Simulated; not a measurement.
# RbBrF6: relaxation and properties, part 2 of 3

This session takes RbBrF6 and sets out to find the equilibrium cell.

DFT PBE, scalar-relativistic, plane waves, PAW. Earlier steps stand in the parts before.

## (3) Full relaxation

input.yaml reads:

```yaml
crystal:
  lattice:
    - [3.788, 2.18700282, 2.52266667]
    - [-3.788, 2.18700282, 2.52266667]
    - [0.0, -4.37400564, 2.52266667]
  atoms:
    - { symbol: Br, position: [1.0, 0.0, 0.0] }
    - { symbol: Rb, position: [0.5, 0.5, 0.5] }
    - { symbol: F, position: [0.3047, 0.2086, 0.9238] }
    - { symbol: F, position: [0.6953, 0.7914, 0.0762] }
    - { symbol: F, position: [0.9238, 0.3047, 0.2086] }
    - { symbol: F, position: [0.0762, 0.6953, 0.7914] }
    - { symbol: F, position: [0.2086, 0.9238, 0.3047] }
    - { symbol: F, position: [0.7914, 0.0762, 0.6953] }
basis:
  ecutwfc: 420
kpoints:
  mp_grid: { grid: [6, 6, 6] }
hamiltonian:
  xc: pbe
scf:
  occupations: { method: gaussian, width: 0.02 }
output:
  forces: true
  stress: true
  eigenvalues: true
relax:
  adjacent_minimum: "off"
  f_tol: 0.005
  max_steps: 80
  cell: { stress_tol: 0.05 }
```

Command:

```sh
$ dft run input.yaml --threads 4 --pin off --max-ram 10240MiB --backend cpu --events-out ev --progress --plain --runs-dir out
```

Output:

```text
Warning: RAYON_NUM_THREADS=4 ignored (pool sized by the plan → 4); use --threads N
Engine: dft, x86_64-unknown-linux-gnu
Pseudopotentials: kind: paw
Pseudopotential: Br, paw, valence charge 7, recommended cutoff 420 eV (normal), Br.paw
Pseudopotential: Rb, paw, valence charge 9, recommended cutoff 420 eV (normal), Rb.paw
Pseudopotential: F, paw, valence charge 7, recommended cutoff 420 eV (normal), F.paw
Functional definition: PBE
  parameter kappa = 0.804
  parameter beta = 0.06672455060314922
  exchange = pbe_x(kappa = kappa, mu = beta*pi^2/3)
  correlation = pbe_c(beta = beta)
Crystal: 8 atoms, lattice volume = 125.392 Å³
Basis set: ecut = 420 eV, 2463 PW (Γ), exchange–correlation on 72×72×72 points (8 copies of the dense FFT grid, shifted against one another)
Bands: 37, of which v1, the nominal top of the filled ones, is band 29 counted from 1 (28 counted from 0)
Symmetry: 6 space group operations
Space group: R-3 (ITA 148), of the structure as read, at distance tolerance 5.0e-5 Å
k-points: 40 of 216
Non-local potential: Br, projectors of the file, l = 0: 2, l = 1: 2, l = 2: 2
Non-local potential: Rb, projectors of the file, l = 0: 3, l = 1: 2, l = 2: 2
Non-local potential: F, projectors of the file, l = 0: 2, l = 1: 2, l = 2: 1
PAW form: soft (Blöchl's): semilocal exchange-correlation on the pseudo side does not see the compensation charge
PAW one-centre angular grid: Br, 110 points (default); XC on 64 Gauss nodes
PAW one-centre angular grid: Rb, 110 points (default); XC on 64 Gauss nodes
PAW one-centre angular grid: F, 110 points (default); XC on 64 Gauss nodes
Initial density: superposition of atomic densities (neutral atoms: chi_scale 0, normalization atom), corrected by the library's trained network
Initial wavefunctions: pseudopotential atomic-orbital guess
Functional: x = pbe(κ = 0.804, μ = 0.2195149727645171), c = pbe(β = 0.06672455060314922)
SCF iter   1: F=—  HF=-10896.063842 eV  |F-HF|=—  |Δ(HF+E_count)|=         —  Δρ=3.33e-3  dr2=7.33e-3  ethr=1.77e-3  ⟨swp⟩=7.9  Hψ=7540  notcnv=0  defer=2
preconditioner: auto → Resta (q_TF=auto, 2.399 Å⁻¹)  ε∞=3.2  [insulator: Δε(μ)=4.182 eV  Ē_g=16.839 eV  σ=0.020 eV  W_gap=1.00  n_scr=24 (ndim 8)  ℏωp=25.3 eV  f_vac=0.138  D(μ)=0.00/eV (n_scr^D=0)  ε∞_Penn≈3.2]
SCF iter   2: F=—  HF=-10896.066752 eV  |F-HF|=—  |Δ(HF+E_count)|=   2.91e-3  Δρ=1.58e-3  dr2=1.46e-3  ethr=1.26e-5  ⟨swp⟩=2.8  Hψ=3460  notcnv=0  defer=134
SCF iter   3: F=—  HF=-10896.067036 eV  |F-HF|=—  |Δ(HF+E_count)|=   2.84e-4  Δρ=7.42e-4  dr2=4.34e-4  ethr=2.51e-6  ⟨swp⟩=2.6  Hψ=2436  notcnv=0  defer=134
SCF iter   4: F=—  HF=-10896.067228 eV  |F-HF|=—  |Δ(HF+E_count)|=   1.91e-4  Δρ=1.71e-4  dr2=2.98e-5  ethr=7.49e-7  ⟨swp⟩=2.0  Hψ=2388  notcnv=0  defer=134
SCF iter   5: F=—  HF=-10896.067223 eV  |F-HF|=—  |Δ(HF+E_count)|=   4.57e-6  Δρ=3.34e-5  dr2=1.94e-6  ethr=5.14e-8  ⟨swp⟩=3.0  Hψ=2862  notcnv=0  defer=134
SCF iter   6: F=—  HF=-10896.067223 eV  |F-HF|=—  |Δ(HF+E_count)|=   8.61e-8  Δρ=1.29e-5  dr2=1.30e-7  ethr=3.35e-9  ⟨swp⟩=3.0  Hψ=2681  notcnv=0  defer=134
SCF iter   7: F=-10896.067223 eV  HF=-10896.067223 eV  |F-HF|=5.46e-9  |Δ(HF+E_count)|=   1.11e-7  Δρ=2.72e-6  dr2=5.38e-9  ethr=1.72e-10  ⟨swp⟩=10.3  Hψ=6750  notcnv=0
SCF 1 converged in 7 iterations: F = -10896.067223 eV  dr2 = 5.38e-9
relax step   1: F+E_penalty+E_count = -10896.06722309 eV  Δ(F+E_penalty+E_count) = +0.000e0 eV  max|allowed force component| = 5.713e-1 eV/Å  Δτ_max = 0.0000 Å  P = +5.613 GPa  Ω = 125.392 Å³  (7 SCF iters, dr2 threshold 1.00e-7 eV, accepted)
Crystal: 8 atoms, lattice volume = 141.912 Å³
Basis set: ecut = 420 eV, 2787 PW (Γ), exchange–correlation on 72×72×72 points (8 copies of the dense FFT grid, shifted against one another)
Initial density: handed on by an earlier stage of this run
Initial wavefunctions: those handed on with the density
iter 1 solved again at ethr=5.75e-4 eV; its pass at ethr=3.10e-3 eV (dr2=3.33e-1 eV) is discarded
SCF iter   1: F=—  HF=-10896.199296 eV  |F-HF|=—  |Δ(HF+E_count)|=         —  Δρ=1.95e-2  dr2=3.32e-1  ethr=5.75e-4  ⟨swp⟩=1.8  Hψ=7510  notcnv=0
preconditioner: auto → Resta (q_TF=auto, 2.350 Å⁻¹)  ε∞=3.1  [insulator: Δε(μ)=3.950 eV  Ē_g=16.373 eV  σ=0.020 eV  W_gap=1.00  n_scr=24 (ndim 8)  ℏωp=23.7 eV  f_vac=0.215  D(μ)=0.00/eV (n_scr^D=0)  ε∞_Penn≈3.1]
SCF iter   2: F=—  HF=-10896.124269 eV  |F-HF|=—  |Δ(HF+E_count)|=   7.50e-2  Δρ=8.94e-3  dr2=6.42e-2  ethr=5.72e-4  ⟨swp⟩=3.6  Hψ=2720  notcnv=0
SCF iter   3: F=—  HF=-10896.108557 eV  |F-HF|=—  |Δ(HF+E_count)|=   1.57e-2  Δρ=3.63e-3  dr2=1.86e-2  ethr=1.11e-4  ⟨swp⟩=3.3  Hψ=2809  notcnv=0  defer=101
SCF iter   4: F=—  HF=-10896.103378 eV  |F-HF|=—  |Δ(HF+E_count)|=   5.18e-3  Δρ=9.71e-4  dr2=2.45e-3  ethr=3.20e-5  ⟨swp⟩=2.5  Hψ=2372  notcnv=0  defer=142
SCF iter   5: F=—  HF=-10896.102589 eV  |F-HF|=—  |Δ(HF+E_count)|=   7.90e-4  Δρ=3.11e-4  dr2=8.64e-5  ethr=4.23e-6  ⟨swp⟩=2.2  Hψ=2369  notcnv=0  defer=142
SCF iter   6: F=—  HF=-10896.102539 eV  |F-HF|=—  |Δ(HF+E_count)|=   4.93e-5  Δρ=5.29e-5  dr2=2.75e-6  ethr=1.49e-7  ⟨swp⟩=3.0  Hψ=3045  notcnv=0  defer=142
SCF iter   7: F=-10896.102541 eV  HF=-10896.102541 eV  |F-HF|=2.15e-7  |Δ(HF+E_count)|=   1.35e-6  Δρ=9.59e-6  dr2=1.53e-7  ethr=1.38e-9  ⟨swp⟩=11.2  Hψ=7842  notcnv=0
SCF 2 converged in 7 iterations: F = -10896.102541 eV  dr2 = 1.53e-7
relax step   2: F+E_penalty+E_count = -10896.10254100 eV  Δ(F+E_penalty+E_count) = -3.532e-2 eV  max|allowed force component| = 3.216e-1 eV/Å  Δτ_max = 0.0588 Å  P = +0.129 GPa  Ω = 141.912 Å³  energy of the carried Pulay correction = -5.570e-2 eV  (7 SCF iters, dr2 threshold 8.00e-7 eV, accepted)
Crystal: 8 atoms, lattice volume = 135.958 Å³
Basis set: ecut = 420 eV, 2649 PW (Γ), exchange–correlation on 72×72×72 points (8 copies of the dense FFT grid, shifted against one another)
iter 1 solved again at ethr=7.68e-5 eV; its pass at ethr=3.10e-3 eV (dr2=4.45e-2 eV) is discarded
SCF iter   1: F=—  HF=-10896.178294 eV  |F-HF|=—  |Δ(HF+E_count)|=         —  Δρ=1.09e-2  dr2=4.45e-2  ethr=7.68e-5  ⟨swp⟩=2.5  Hψ=7704  notcnv=0
preconditioner: auto → Resta (q_TF=auto, 2.367 Å⁻¹)  ε∞=3.2  [insulator: Δε(μ)=4.078 eV  Ē_g=16.350 eV  σ=0.020 eV  W_gap=1.00  n_scr=24 (ndim 8)  ℏωp=24.3 eV  f_vac=0.178  D(μ)=0.00/eV (n_scr^D=0)  ε∞_Penn≈3.2]
SCF iter   2: F=—  HF=-10896.170992 eV  |F-HF|=—  |Δ(HF+E_count)|=   7.30e-3  Δρ=5.21e-3  dr2=1.00e-2  ethr=7.67e-5  ⟨swp⟩=3.5  Hψ=2476  notcnv=0
SCF iter   3: F=—  HF=-10896.169651 eV  |F-HF|=—  |Δ(HF+E_count)|=   1.34e-3  Δρ=9.72e-4  dr2=1.10e-3  ethr=1.72e-5  ⟨swp⟩=3.1  Hψ=2762  notcnv=0
SCF iter   4: F=—  HF=-10896.169421 eV  |F-HF|=—  |Δ(HF+E_count)|=   2.31e-4  Δρ=5.27e-4  dr2=3.62e-4  ethr=1.89e-6  ⟨swp⟩=2.0  Hψ=2818  notcnv=0
SCF iter   5: F=—  HF=-10896.169367 eV  |F-HF|=—  |Δ(HF+E_count)|=   5.39e-5  Δρ=1.32e-4  dr2=1.70e-5  ethr=6.24e-7  ⟨swp⟩=2.1  Hψ=2050  notcnv=0
SCF iter   6: F=-10896.169370 eV  HF=-10896.169370 eV  |F-HF|=1.68e-7  |Δ(HF+E_count)|=   3.01e-6  Δρ=2.41e-5  dr2=5.44e-7  ethr=1.38e-9  ⟨swp⟩=8.3  Hψ=8448  notcnv=0
SCF 3 converged in 6 iterations: F = -10896.169370 eV  dr2 = 5.44e-7
relax step   3: F+E_penalty+E_count = -10896.16937017 eV  Δ(F+E_penalty+E_count) = -6.683e-2 eV  max|allowed force component| = 1.330e-1 eV/Å  Δτ_max = 0.0348 Å  P = +0.582 GPa  Ω = 135.958 Å³  energy of the carried Pulay correction = -3.643e-2 eV  (6 SCF iters, dr2 threshold 8.00e-7 eV, accepted)
[... from here on, the SCF cycles and remarks between the steps are left out ...]
relax step   4: F+E_penalty+E_count = -10896.17556567 eV  Δ(F+E_penalty+E_count) = -6.195e-3 eV  max|allowed force component| = 1.590e-2 eV/Å  Δτ_max = 0.0112 Å  P = +0.097 GPa  Ω = 135.459 Å³  energy of the carried Pulay correction = -3.478e-2 eV  (5 SCF iters, dr2 threshold 8.00e-7 eV, accepted)
relax step   5: F+E_penalty+E_count = -10896.17573024 eV  Δ(F+E_penalty+E_count) = -1.646e-4 eV  max|allowed force component| = 8.877e-3 eV/Å  Δτ_max = 0.0259 Å  P = +0.066 GPa  Ω = 135.607 Å³  energy of the carried Pulay correction = -3.527e-2 eV  (6 SCF iters, dr2 threshold 3.15e-8 eV, accepted)
relax step   6: F+E_penalty+E_count = -10896.17529217 eV  Δ(F+E_penalty+E_count) = +4.381e-4 eV  max|allowed force component| = 1.768e-2 eV/Å  Δτ_max = 0.0053 Å  P = -0.106 GPa  Ω = 135.728 Å³  energy of the carried Pulay correction = -3.567e-2 eV  (5 SCF iters, dr2 threshold 1.61e-8 eV, rejected (line search))
relax step   7: F+E_penalty+E_count = -10896.17552979 eV  Δ(F+E_penalty+E_count) = +2.005e-4 eV  max|allowed force component| = 9.713e-4 eV/Å  Δτ_max = 0.0026 Å  P = +0.002 GPa  Ω = 135.682 Å³  energy of the carried Pulay correction = -3.552e-2 eV  (7 SCF iters, accepted)
relax step   8: F+E_penalty+E_count = -10896.17540740 eV  Δ(F+E_penalty+E_count) = +1.224e-4 eV  max|allowed force component| = 8.325e-4 eV/Å  Δτ_max = 0.0053 Å  P = -0.003 GPa  Ω = 135.724 Å³  energy of the carried Pulay correction = -3.566e-2 eV  (7 SCF iters, accepted)
relax step   9: F+E_penalty+E_count = -10896.23681986 eV  Δ(F+E_penalty+E_count) = -6.141e-2 eV  max|allowed force component| = 1.578e-3 eV/Å  Δτ_max = 0.0000 Å  P = +0.860 GPa  Ω = 135.724 Å³  stress off target by 8.98e-1 GPa  SCF on the basis re-selected at this cell (its energy is not comparable with the rows above)  (7 SCF iters)
relax step  10: F+E_penalty+E_count = -10896.22509349 eV  Δ(F+E_penalty+E_count) = +1.173e-2 eV  max|allowed force component| = 3.420e-2 eV/Å  Δτ_max = 0.0499 Å  P = +0.172 GPa  Ω = 142.890 Å³  energy of the carried Pulay correction = -3.049e-2 eV  (7 SCF iters, dr2 threshold 8.00e-7 eV, accepted)
relax step  11: F+E_penalty+E_count = -10896.22382871 eV  Δ(F+E_penalty+E_count) = +1.265e-3 eV  max|allowed force component| = 2.273e-2 eV/Å  Δτ_max = 0.0412 Å  P = -0.126 GPa  Ω = 143.335 Å³  energy of the carried Pulay correction = -3.285e-2 eV  (6 SCF iters, dr2 threshold 1.55e-7 eV, accepted)
relax step  12: F+E_penalty+E_count = -10896.22432907 eV  Δ(F+E_penalty+E_count) = -5.004e-4 eV  max|allowed force component| = 1.426e-3 eV/Å  Δτ_max = 0.0102 Å  P = -0.003 GPa  Ω = 143.281 Å³  energy of the carried Pulay correction = -3.256e-2 eV  (6 SCF iters, dr2 threshold 4.03e-8 eV, accepted)
relax step  13: F+E_penalty+E_count = -10896.22370365 eV  Δ(F+E_penalty+E_count) = +6.254e-4 eV  max|allowed force component| = 1.385e-3 eV/Å  Δτ_max = 0.0144 Å  P = -0.003 GPa  Ω = 143.409 Å³  energy of the carried Pulay correction = -3.324e-2 eV  (7 SCF iters, accepted)
relax step  14: F+E_penalty+E_count = -10896.22324427 eV  Δ(F+E_penalty+E_count) = +4.594e-4 eV  max|allowed force component| = 1.237e-3 eV/Å  Δτ_max = 0.0083 Å  P = -0.004 GPa  Ω = 143.497 Å³  energy of the carried Pulay correction = -3.372e-2 eV  (7 SCF iters, accepted)
relax step  15: F+E_penalty+E_count = -10896.26087195 eV  Δ(F+E_penalty+E_count) = -3.763e-2 eV  max|allowed force component| = 8.116e-4 eV/Å  Δτ_max = 0.0000 Å  P = +0.161 GPa  Ω = 143.497 Å³  stress off target by 1.90e-1 GPa  SCF on the basis re-selected at this cell (its energy is not comparable with the rows above)  (6 SCF iters)
relax step  16: F+E_penalty+E_count = -10896.25595145 eV  Δ(F+E_penalty+E_count) = +4.921e-3 eV  max|allowed force component| = 1.960e-2 eV/Å  Δτ_max = 0.0526 Å  P = -0.036 GPa  Ω = 145.236 Å³  energy of the carried Pulay correction = -5.995e-3 eV  (7 SCF iters, dr2 threshold 9.03e-8 eV, accepted)
relax step  17: F+E_penalty+E_count = -10896.25367495 eV  Δ(F+E_penalty+E_count) = +2.276e-3 eV  max|allowed force component| = 1.858e-2 eV/Å  Δτ_max = 0.0182 Å  P = +0.023 GPa  Ω = 145.841 Å³  energy of the carried Pulay correction = -8.213e-3 eV  (7 SCF iters, dr2 threshold 2.40e-8 eV, rejected (line search))
relax step  18: F+E_penalty+E_count = -10896.25494847 eV  Δ(F+E_penalty+E_count) = +1.003e-3 eV  max|allowed force component| = 1.351e-3 eV/Å  Δτ_max = 0.0030 Å  P = +0.007 GPa  Ω = 145.551 Å³  energy of the carried Pulay correction = -7.141e-3 eV  (8 SCF iters, accepted)
iter 1 solved again at ethr=1.69e-7 eV; its pass at ethr=3.10e-3 eV (dr2=9.83e-5 eV) is discarded
SCF iter   1: F=—  HF=-10896.261958 eV  |F-HF|=—  |Δ(HF+E_count)|=         —  Δρ=1.82e-4  dr2=5.59e-6  ethr=1.69e-7  ⟨swp⟩=4.3  Hψ=12494  notcnv=0
preconditioner: auto → Resta (q_TF=auto, 2.340 Å⁻¹)  ε∞=3.1  [insulator: Δε(μ)=3.972 eV  Ē_g=16.152 eV  σ=0.020 eV  W_gap=1.00  n_scr=24 (ndim 8)  ℏωp=23.4 eV  f_vac=0.222  D(μ)=0.00/eV (n_scr^D=0)  ε∞_Penn≈3.1]
SCF iter   2: F=—  HF=-10896.262369 eV  |F-HF|=—  |Δ(HF+E_count)|=   4.11e-4  Δρ=8.11e-5  dr2=1.60e-6  ethr=9.64e-9  ⟨swp⟩=2.0  Hψ=2566  notcnv=0
SCF iter   3: F=—  HF=-10896.262497 eV  |F-HF|=—  |Δ(HF+E_count)|=   1.28e-4  Δρ=3.71e-5  dr2=2.05e-7  ethr=2.76e-9  ⟨swp⟩=2.8  Hψ=2225  notcnv=0
SCF iter   4: F=—  HF=-10896.262526 eV  |F-HF|=—  |Δ(HF+E_count)|=   2.94e-5  Δρ=2.51e-6  dr2=2.38e-9  ethr=3.53e-10  ⟨swp⟩=2.0  Hψ=2294  notcnv=0
SCF iter   5: F=—  HF=-10896.262527 eV  |F-HF|=—  |Δ(HF+E_count)|=   5.85e-8  Δρ=3.38e-7  dr2=1.09e-10  ethr=4.10e-12  ⟨swp⟩=2.0  Hψ=2362  notcnv=0
SCF iter   6: F=-10896.262527 eV  HF=-10896.262527 eV  |F-HF|=3.64e-12  |Δ(HF+E_count)|=   1.21e-9  Δρ=4.91e-8  dr2=5.74e-12  ethr=1.00e-12  ⟨swp⟩=5.0  Hψ=5620  notcnv=0
SCF 19 converged in 6 iterations: F = -10896.262527 eV  dr2 = 5.74e-12
relax step  19: F+E_penalty+E_count = -10896.26252651 eV  Δ(F+E_penalty+E_count) = -7.578e-3 eV  max|allowed force component| = 1.344e-3 eV/Å  Δτ_max = 0.0000 Å  P = +0.037 GPa  Ω = 145.551 Å³  stress off target by 4.83e-2 GPa  SCF on the basis re-selected at this cell (its energy is not comparable with the rows above)  (6 SCF iters)
basis re-selected at this cell: Δ(F+E_penalty+E_count) = -7.578e-3 eV, ΔP = +0.029 GPa vs the last step (what re-selecting the basis moved, of the pressure what is left beyond the Pulay correction that the steps carried, after the strain that the cell walked since its last selection, with what the two solves' SCF thresholds leave and, on support functions, any second-order correction that the steps lacked; it is no measure of the basis error at this ecutwfc). This SCF's stress stands 4.83e-2 GPa from its target on what of the cell is left free (relax.cell.stress_tol is 5.00e-2 GPa) and its largest allowed force component is 1.34e-3 eV/Å (relax.f_tol is 5.00e-3 eV/Å): within both
SCF converged after 6 iterations
Free energy (F): -10896.262527 eV
Harris-Foulkes:  -10896.262527 eV  (|F-HF|=3.64e-12)
Internal energy: -10896.262527 eV  (E = F + TS)
E sigma→0 (E₀):  -10896.262527 eV
Fermi energy:    1.894596 eV
--- Per-component energies (eV) ---
  E_band       = -474.345032
  E_kinetic    = 1546.940730
  E_local      = -5069.109541  (includes V_loc(G=0)·N_el)
  E_nonlocal   = 683.936949
  E_hartree    = 1825.673053
  E_xc         = -865.170840
  E_vxc        = -844.038682  (∫ρ·V_xc dr)
  E_paw        = -6067.366412  (= ΣΔE_a)
  E_vpaw       = -443.432809  (= ΣTr[D̂ρ^β])
  E_aug_tail   = 0.012186  (compensation charges beyond the density's cutoff)
  E_ewald      = -2951.178651
  E_smearing   = -0.000000  (= −TS)
  E_closure    = -0.000000  (closes the sum)
  Σ components = -10896.262527   (vs F -10896.262527, Δ=0.00e0)
--- Forces (eV/Å), atoms counted from 1 ---
  atom   1  Br     0.00000000     0.00000000     0.00000000
  atom   2  Rb     0.00000000     0.00000000     0.00000000
  atom   3  F     -0.00011090     0.00128837     0.00134401
  atom   4  F      0.00011090    -0.00128837    -0.00134401
  atom   5  F     -0.00106031    -0.00074023     0.00134401
  atom   6  F      0.00106031     0.00074023    -0.00134401
  atom   7  F      0.00117121    -0.00054815     0.00134401
  atom   8  F     -0.00117121     0.00054815    -0.00134401
  max |Σ_I F_I| component: 4.34e-19 eV/Å
--- Stress (GPa, compression-positive) ---
        0.048340      -0.000000       0.000000
        0.000000       0.048340       0.000000
        0.000000       0.000000       0.013141
  P = ⅓ Tr σ = 0.0366 GPa (0.366 kbar)
--- Band table (eV; the first three rows and the last of 40) ---
  k-point 0: bands = ["-23.2160", "-22.9456", "-21.3702", "-21.3193", "-21.3193", "-20.8919", "-20.8919", "-14.8582", "-7.1872", "-7.1872", "-7.1568", "-6.4946", "-6.3895", "-6.3895", "-3.1468", "-3.1468", "-2.8267", "-2.8267", "-2.7913", "-1.9485", "-1.8805", "-1.8805", "-1.8218", "-1.5648", "-1.5648", "-1.4065", "-1.4065", "-1.0556", "-0.4588", "4.0531", "4.0531", "4.3529", "7.5121", "10.2848", "10.2848", "11.4924", "11.4924"]
  k-point 1: bands = ["-23.1974", "-22.9612", "-21.3747", "-21.3241", "-21.3153", "-20.8961", "-20.8895", "-14.8506", "-7.1755", "-7.1747", "-7.1582", "-6.5175", "-6.4162", "-6.4123", "-3.1024", "-3.0957", "-2.8659", "-2.7941", "-2.7728", "-1.9209", "-1.9034", "-1.8716", "-1.8608", "-1.6609", "-1.5651", "-1.3913", "-1.3673", "-1.0789", "-0.3739", "4.0091", "4.0193", "4.3081", "7.7562", "10.2940", "10.3392", "11.3748", "11.4437"]
  k-point 2: bands = ["-23.1482", "-23.0042", "-21.3866", "-21.3306", "-21.3072", "-20.9046", "-20.8850", "-14.8355", "-7.1707", "-7.1497", "-7.1367", "-6.5670", "-6.4681", "-6.4590", "-3.0201", "-2.9941", "-2.9292", "-2.7611", "-2.6682", "-2.0397", "-1.9549", "-1.8587", "-1.8152", "-1.7792", "-1.5635", "-1.3688", "-1.3093", "-1.1362", "-0.2217", "3.9229", "3.9382", "4.2361", "8.3993", "10.1175", "10.4528", "11.1423", "11.1882"]
  k-point 39: bands = ["-23.0678", "-23.0370", "-21.4145", "-21.3081", "-21.3081", "-20.9345", "-20.9345", "-14.7928", "-7.2083", "-7.1437", "-7.1437", "-6.6162", "-6.3985", "-6.3985", "-3.1068", "-3.1068", "-2.8619", "-2.5010", "-2.5010", "-2.1887", "-2.1887", "-2.0535", "-1.7383", "-1.7383", "-1.4206", "-1.4172", "-1.2700", "-1.2700", "-0.1753", "4.0718", "4.1583", "4.1583", "10.0611", "10.0611", "10.7002", "11.1588", "11.1588"]
--- Relaxed structure (16 steps of the walk, 14 accepted, 3 SCFs on fresh bases) ---
  F+E_penalty+E_count = -10896.26252651 eV   max|allowed force component| = 1.344e-3 eV/Å   (the final SCF, on the basis selected at the relaxed cell)
  cell:  # Å, volume = 145.5510 Å³
    - [3.9997980205044565, 2.30928446384238, 2.6263245181532664]
    - [-3.9997980205044565, 2.30928446384238, 2.6263245181532664]
    - [-4.376706517820675e-18, -4.61856892768476, 2.6263245181532664]
  atoms:
    - { symbol: Br, position: [1.0, 0.0, -5.551115123125783e-17] }
    - { symbol: Rb, position: [0.5, 0.5, 0.5] }
    - { symbol: F, position: [0.27110346510201255, 0.2340937480990207, 0.9223216094044833] }
    - { symbol: F, position: [0.7288965348979876, 0.7659062519009793, 0.07767839059551662] }
    - { symbol: F, position: [0.9223216094044834, 0.27110346510201244, 0.2340937480990207] }
    - { symbol: F, position: [0.07767839059551651, 0.7288965348979877, 0.7659062519009794] }
    - { symbol: F, position: [0.23409374809902078, 0.9223216094044835, 0.27110346510201255] }
    - { symbol: F, position: [0.7659062519009794, 0.07767839059551657, 0.7288965348979878] }
```

Run time: 39 s. Hardware: 4 threads of AMD EPYC 7B13 (Zen 3), shared host; peak memory 0.61 GiB.

The steps of the relaxation:

| step | E - E(step 1) (eV/cell) | largest force component (eV/Å) | pressure (GPa) | volume (Å³) |
| --- | --- | --- | --- | --- |
| 1 | 0.0000 | 0.5713 | 5.61 | 125.39 |
| 2 | -0.0353 | 0.3216 | 0.13 | 141.91 |
| 3 | -0.1021 | 0.1330 | 0.58 | 135.96 |
| 4 | -0.1083 | 0.0159 | 0.10 | 135.46 |
| 5 | -0.1085 | 0.0089 | 0.07 | 135.61 |
| 6 | -0.1081 | 0.0177 | -0.11 | 135.73 |
| 7 | -0.1083 | 0.0010 | 0.00 | 135.68 |
| 8 | -0.1082 | 0.0008 | 0.00 | 135.72 |
| 9 | -0.1696 | 0.0016 | 0.86 | 135.72 |
| 10 | -0.1579 | 0.0342 | 0.17 | 142.89 |
| 11 | -0.1566 | 0.0227 | -0.13 | 143.34 |
| 12 | -0.1571 | 0.0014 | 0.00 | 143.28 |
| 13 | -0.1565 | 0.0014 | 0.00 | 143.41 |
| 14 | -0.1560 | 0.0012 | 0.00 | 143.50 |
| 15 | -0.1936 | 0.0008 | 0.16 | 143.50 |
| 16 | -0.1887 | 0.0196 | -0.04 | 145.24 |
| 17 | -0.1865 | 0.0186 | 0.02 | 145.84 |
| 18 | -0.1877 | 0.0014 | 0.01 | 145.55 |
| 19 | -0.1953 | 0.0013 | 0.04 | 145.55 |

Step 1 is the start. Steps 9, 15, 19 each repeat the geometry before them on a plane-wave basis chosen anew, so the energy can jump there without any move. Steps 6, 17 were tried and not accepted. The walk judges its steps with a correction for the finite basis (Pulay term) that this column leaves out, so accepted steps can climb here and lower ones be refused.

Lengths and angles in the start's conventional setting:

|  | before | after | change |
| --- | --- | --- | --- |
| a (Å) | 7.576 | 8.000 | +5.6 % |
| b (Å) | 7.576 | 8.000 | +5.6 % |
| c (Å) | 7.568 | 7.879 | +4.1 % |
| volume (Å³/atom) | 15.67 | 18.19 | +16.1 % |
| shortest distance (Å) | 1.862 | 1.900 | +2.0 % |
| space group (0.01 Å) | R-3 | R-3 | same |

Forces and stress were held to the start's 6 operations: a distortion of lower symmetry was not tested.

(Continued in part 3 of 3.)
